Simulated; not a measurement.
# As (diamond type): how the settings move a single-point run

Question: which choices in the input matter for As (diamond type)?

Method: reference: DFT, PBEsol, all-electron PAW with datasets made for the crystal, scalar-relativistic.

1 further run of the same task is left out (it didn't finish). Runs told in other sessions of the task aren't counted.

### Step 1. The starting structure

Symmetry: Fd-3m, No. 227, cubic system. Conventional cell: a = 4.600 Å, b = 4.600 Å, c = 4.600 Å, α = 90.00°, β = 90.00°, γ = 90.00°. Around As (site symmetry -43m) lie 4 As at 1.99 Å.

As a file:

```xyz
2
Lattice="0.0000 2.2999 2.2999 2.2999 0.0000 2.2999 2.2999 2.2999 0.0000" Properties=species:S:1:pos:R:3 pbc="T T T"
As   -0.5750   -0.5750   -0.5750
As    0.5750    0.5750    0.5750
```

### Step 2. The reference run

Contents of input.yaml:

```yaml
crystal:
  lattice:
    - [0.0, 2.2998931366, 2.2998931366]
    - [2.2998931366, 0.0, 2.2998931366]
    - [2.2998931366, 2.2998931366, 0.0]
  atoms:
    - { symbol: As, position: [-0.125, -0.125, -0.125] }
    - { symbol: As, position: [0.125, 0.125, 0.125] }
kpoints:
  mp_grid: { grid: [11, 11, 11] }
scf:
  occupations: { method: fermi_dirac, width: 0.08 }
hamiltonian:
  xc: pbesol
  pseudopotentials: { kind: all_electron, datasets: crystal }
output:
  forces: true
  stress: true
  eigenvalues: true
```

The run is started by

```sh
$ dft run input.yaml --threads 1 --pin off --max-ram 2048MiB --backend cpu --events-out ev --progress --plain --runs-dir out
```

From the output:

```text
[...]
Basis set: ecut = 340 eV, 331 PW (Γ), exchange–correlation on 48×48×48 points (8 copies of the dense FFT grid, shifted against one another)
[...]
k-points: 56 of 1331
[...]
SCF iter   1: F=—  HF=-122951.889132 eV  |F-HF|=—  |Δ(HF+E_count)|=         —  Δρ=6.27e-2  dr2=5.42e-1  ethr=8.64e-3  ⟨swp⟩=4.1  Hψ=3850  notcnv=1
preconditioner: auto → none  [metal: Δε(μ)=0.177 eV  Ē_g=15.098 eV  σ=0.080 eV  W_gap=0.48  n_scr=0 (ndim 8)  ℏωp=23.8 eV  f_vac=0.000  D(μ)=0.85/eV (n_scr^D=8)]
SCF iter   2: F=—  HF=-122951.722431 eV  |F-HF|=—  |Δ(HF+E_count)|=   1.67e-1  Δρ=2.84e-2  dr2=8.80e-2  ethr=5.42e-3  ⟨swp⟩=3.3  Hψ=1341  notcnv=0
[...]
SCF iter   6: F=—  HF=-122951.653267 eV  |F-HF|=—  |Δ(HF+E_count)|=   1.94e-5  Δρ=2.50e-5  dr2=9.03e-8  ethr=7.42e-9  ⟨swp⟩=3.1  Hψ=1149  notcnv=0  defer=1
SCF iter   7: F=-122951.653267 eV  HF=-122951.653267 eV  |F-HF|=1.16e-9  |Δ(HF+E_count)|=   5.35e-7  Δρ=7.98e-6  dr2=2.02e-9  ethr=9.03e-10  ⟨swp⟩=3.1  Hψ=928  notcnv=0
[...]
SCF converged after 7 iterations
Free energy (F): -122951.653272 eV
[...]
E sigma→0 (E₀):  -122951.643468 eV
[...]
Fermi energy:    24.013058 eV
[...]
  P = ⅓ Tr σ = 199.7916 GPa (1997.916 kbar)
[...]
```

Wall time 5.9 s (1 thread of Arm Neoverse V1, shared host); peak memory 0.36 GiB.

### Step 3. Changed: lower_state_search standard, dispersion d3bj

Changes to input.yaml since step 2:

```diff
@@ -12,2 +12,3 @@
   occupations: { method: fermi_dirac, width: 0.08 }
+  lower_state_search: standard
 hamiltonian:
@@ -15,2 +16,3 @@
   pseudopotentials: { kind: all_electron, datasets: crystal }
+  dispersion: d3bj
 output:
```

The run is started by

```sh
$ dft run input.yaml --threads 1 --pin off --max-ram 2048MiB --backend cpu --events-out ev --progress --plain --runs-dir out
```

Log (excerpt; [...] marks lines left out):

```text
[...]
Pseudopotentials: kind: all_electron
Pseudopotential: As, paw, valence charge 23, recommended cutoff 340 eV (normal), Koelling and Harmon's equation, gaussian nucleus
Functional definition: PBEsol
[...]
Crystal: 2 atoms, lattice volume = 24.331 Å³
Basis set: ecut = 340 eV, 331 PW (Γ), exchange–correlation on 48×48×48 points (8 copies of the dense FFT grid, shifted against one another)
Bands: 9, of which v1, the nominal top of the filled ones, is band 5 counted from 1 (4 counted from 0)
Symmetry: 48 space group operations
Space group: Fd-3m (ITA 227), of the structure as read, at distance tolerance 2.9e-5 Å
k-points: 56 of 1331
[...]
SCF iter   1: F=—  HF=-122953.202440 eV  |F-HF|=—  |Δ(HF+E_count)|=         —  Δρ=6.27e-2  dr2=5.42e-1  ethr=8.64e-3  ⟨swp⟩=4.1  Hψ=3850  notcnv=1
[...]
SCF iter   7: F=-122952.966575 eV  HF=-122952.966575 eV  |F-HF|=1.18e-9  |Δ(HF+E_count)|=   5.35e-7  Δρ=7.98e-6  dr2=2.02e-9  ethr=9.03e-10  ⟨swp⟩=3.1  Hψ=928  notcnv=0
[...]
SCF converged after 7 iterations
Free energy (F): -122952.966580 eV
[...]
E sigma→0 (E₀):  -122952.956777 eV
Entropy (-TS):   -0.019607 eV (-9.804 meV/atom)
Past the cutoff: the bands carry plane waves up to 1.75 times it, of which those up to 1.5 times it add -0.000091 eV an atom, each by itself; the spheres take 0.000171 eV an atom off the energy for waves past 1.75 times it
By the cutoff:   a pressure is off by up to 0.008 GPa (1.2 times the spheres' own share and the shells' term, over an atom's volume, and 0.004 GPa: a bound that held against runs at twice the plane waves)
Past the cutoffs: a stress includes 0.0042 GPa for waves and charges beyond them, in addition to the slope of what the spheres take
In the spheres:  the bands' charges fall short by 1.8e-6 e at most (sound up to 1e-3), those of shells solved beside the bands by 7.0e-8 e (sound up to 5e-4)
Fermi energy:    24.013058 eV
[...]
  The terms above E_closure are by the made datasets' own strengths, without shells solved beside the bands.
--- Forces (eV/Å), atoms counted from 1 ---
  atom   1  As     0.00000000     0.00000000    -0.00000000
  atom   2  As    -0.00000000     0.00000000    -0.00000000
[...]
--- Stress (GPa, compression-positive) ---
      190.968266       0.000000      -0.000000
       -0.000000     190.968266      -0.000000
       -0.000000      -0.000000     190.968266
  P = ⅓ Tr σ = 190.9683 GPa (1909.683 kbar)
  It holds what live shells' own plane waves past their cutoff add
--- Band table (eV; the first three rows and the last of 56) ---
  k-point 0: bands = ["1.2238", "19.9232", "19.9232", "19.9232", "23.3433", "23.3433", "23.3433", "25.4030"]
[...]
```

Wall time 5.6 s (1 thread of Arm Neoverse V1, shared host); peak memory 0.36 GiB.

The energy moves by -656.7 meV/atom, nearly all of it the dispersion term itself (-656.7 meV/atom); that offset belongs to the model and is no gain or loss of stability; the pressure goes from 199.8 to 191.0 GPa.

### Step 4. Side by side

```
                                            run     ending                                             energy change  pressure (GPa)  gap (eV)  force (eV/Å)  cycles   time
                                      reference  converged                                                         0           199.8      0.00          0.00       7  5.9 s
1: lower_state_search standard, dispersion d3bj  converged  -656.7 meV/atom (dispersion and other settings together)           191.0      0.00          0.00       7  5.6 s
```

Residual by cycle in the longest SCF loop of each run; runs are numbered as in the table. The quantity is the density residual dr2, in eV.

```
cycle  reference   run 1
    1      0.542   0.542
    2      0.088   0.088
    3     1.4e-4  1.4e-4
    4     1.9e-4  1.9e-4
    5     7.4e-7  7.4e-7
    6     9.0e-8  9.0e-8
    7     2.0e-9  2.0e-9
```

**Reading.** The energy moves by -656.7 meV/atom, nearly all of it the dispersion term itself (-656.7 meV/atom); that offset belongs to the model and is no gain or loss of stability; the pressure goes from 199.8 to 191.0 GPa. The structure is not at rest: the sound run finds 200 GPa, so these are no properties of the relaxed crystal. 
